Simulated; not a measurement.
**MnHg3: a trial structure relaxed**

Where does MnHg3 go from the start given, Cu3Au (L1_2) type (Pm-3m, No. 221)?

Method: DFT PBE, scalar-relativistic, plane waves, PAW.

1 further run of the same task is left out (it didn't finish).

### Step 1. Starting point

Symmetry: Pm-3m, No. 221, cubic system. Conventional cell: a = 4.418 Å, b = 4.418 Å, c = 4.418 Å, α = 90.00°, β = 90.00°, γ = 90.00°. Mn (site symmetry m-3m) has 12 Hg at 3.12 Å as nearest neighbours. Hg (site symmetry 4/mmm) is surrounded by 4 Mn at 3.12 Å and 8 Hg at 3.12 Å.

Structure file:

```cif
data_structure
_symmetry_space_group_name_H-M 'Pm-3m'
_symmetry_Int_Tables_number 221
_cell_length_a 4.4181
_cell_length_b 4.4181
_cell_length_c 4.4181
_cell_angle_alpha 90.000
_cell_angle_beta 90.000
_cell_angle_gamma 90.000
_cell_volume 86.24
loop_
_atom_site_label
_atom_site_type_symbol
_atom_site_symmetry_multiplicity
_atom_site_Wyckoff_symbol
_atom_site_fract_x
_atom_site_fract_y
_atom_site_fract_z
_atom_site_occupancy
Mn1 Mn 1 a 0.00000 0.00000 0.00000 1
Hg1 Hg 3 c 0.00000 0.50000 0.50000 1
```

### Step 2. A first look at the start

input.yaml

```yaml
crystal:
  lattice:
    - [4.4181193611, 0.0, 0.0]
    - [0.0, 4.4181193611, 0.0]
    - [0.0, 0.0, 4.4181193611]
  atoms:
    - { symbol: Mn, position: [0.0, 0.0, 0.0], spin: 4.0 }
    - { symbol: Hg, position: [0.0, 0.5, 0.5] }
    - { symbol: Hg, position: [0.5, 0.0, 0.5] }
    - { symbol: Hg, position: [0.5, 0.5, 0.0] }
basis:
  ecutwfc: 420
kpoints:
  mp_grid: { grid: [4, 4, 4] }
hamiltonian:
  xc: pbe
scf:
  occupations: { method: gaussian, width: 0.1 }
  lower_state_search: "off"
output:
  forces: true
  stress: true
  eigenvalues: true
  populations: true
magnetization:
  spin_polarized: true
```

Run with:

```
$ dft run input.yaml --threads 1 --pin off --max-ram 2560MiB --backend cpu --events-out ev --progress --plain --runs-dir out
```

Standard output (excerpt; [...] marks lines left out):

```text
Warning: RAYON_NUM_THREADS=1 ignored (pool sized by the plan → 1); use --threads N
[...]
Pseudopotentials: kind: paw
Pseudopotential: Mn, paw, valence charge 15, recommended cutoff 420 eV (normal), Mn.paw
Pseudopotential: Hg, paw, valence charge 20, recommended cutoff 420 eV (normal), Hg.paw
Functional definition: PBE
[...]
Crystal: 4 atoms, lattice volume = 86.241 Å³
Basis set: ecut = 420 eV, 1743 PW (Γ), exchange–correlation on 60×60×60 points (8 copies of the dense FFT grid, shifted against one another)
Bands: 48, of which v1, the nominal top of the filled ones, is band 38 counted from 1 (37 counted from 0)
Symmetry: 48 space group operations
Space group: Pm-3m (ITA 221), of the structure as read, at distance tolerance 4.4e-5 Å
Magnetic group: BNS 221.92 (UNI 1594), of the structure as read, at distance tolerance 4.4e-5 Å
k-points: 10 of 64
[...]
Starting moments: Σ|m| = 4 μB on 1 of 4 sites
[...]
SCF iter   1: F=—  HF=-45340.005548 eV  |F-HF|=—  |Δ(HF+E_count)|=         —  Δρ=1.04e-1 (↑4.38e-2 ↓1.04e-1)  dr2=2.51e1  dr2_m=8.85e-1  M=2.566 μB ∫|m|=3.124 μB  β_m=0.30  ethr=3.10e-3  ⟨swp⟩=6.6  Hψ=3334  notcnv=0  defer=5
[...]
spin=Collinear: Kerker preconditioning applied to the charge; magnetization (m = ρ↑ − ρ↓) channel mixes plain (no charge-response kernel on spin).
[...]
spin-set hold released at iteration 2 (the charge has settled, or the pull on large starting moments outlasts its swing): the magnetisation degrees of freedom join the quasi-Newton model from the next iteration; the mixer history was flushed
[...]
SCF iter  10: F=-45337.934037 eV  HF=-45337.934037 eV  |F-HF|=5.84e-8  |Δ(HF+E_count)|=   1.25e-7  Δρ=6.62e-6 (↑6.62e-6 ↓4.58e-6)  dr2=9.58e-8  dr2_m=2.22e-9  M=3.941 μB ∫|m|=4.487 μB  ethr=1.33e-10  ⟨swp⟩=9.1  Hψ=4482  notcnv=0
[...]
SCF converged after 10 iterations
Magnetization: 3.9407 μB (39.4704 up, 35.5296 down)
Absolute magnetization: 4.4956 μB (∫|ρ↑−ρ↓|, with the PAW one-centre terms)
Spin contamination: 0.3753 ħ² per cell (⟨S²⟩ above its minimum at these occupations)
Per-site moments (μB) at R_I (Å): [(4.122166171002472, 1.288683891134222), (-0.040726625329849164, 1.288683891134222), (-0.04072662532984906, 1.288683891134222), (-0.04072662532984964, 1.288683891134222)]
Free energy (F): -45337.934037 eV
[...]
E sigma→0 (E₀):  -45337.928296 eV
Entropy (-TS):   -0.011482 eV (-2.871 meV/atom)
Fermi energy:    15.159183 eV
[...]
--- Forces (eV/Å), atoms counted from 1 ---
  atom   1  Mn    -0.00000000     0.00000000    -0.00000000
  atom   2  Hg     0.00000000     0.00000000     0.00000000
  atom   3  Hg     0.00000000    -0.00000000     0.00000000
  atom   4  Hg     0.00000000     0.00000000    -0.00000000
[...]
--- Stress (GPa, compression-positive) ---
       -0.831546       0.000000       0.000000
        0.000000      -0.831546       0.000000
        0.000000       0.000000      -0.831546
  P = ⅓ Tr σ = -0.8315 GPa (-8.315 kbar)
--- Band table (eV; the first three rows and the last of 20) ---
[...]
--- Löwdin populations: 4 sites ---
  site symbol       q [e]    m [muB]
     0     Mn     14.7847     4.2484
     1     Hg     19.5546     0.0063
     2     Hg     19.5546     0.0063
     3     Hg     19.5546     0.0063
  spilling = 0.020685 (of n_electrons = 75.000000)
```

Wall time 5.9 s (1 thread of Arm Neoverse V2, shared host); peak memory 0.36 GiB.

By site:

| atom | moment in the atom's sphere (μB) | Löwdin electrons |
| --- | --- | --- |
| Mn1 | 4.12 | 14.78 |
| Hg2 | -0.04 | 19.55 |
| Hg3 | -0.04 | 19.55 |
| Hg4 | -0.04 | 19.55 |

The Löwdin counts miss 1.55 of the 75 electrons, which the atomic orbitals do not span, so they are no charges.

From the probe: pressure -0.8 GPa, largest force 0.00 eV/Å, gap on this mesh none (metal). By this gap the next run takes a mesh of 10×10×10.

(Continued in part 2 of 2.)
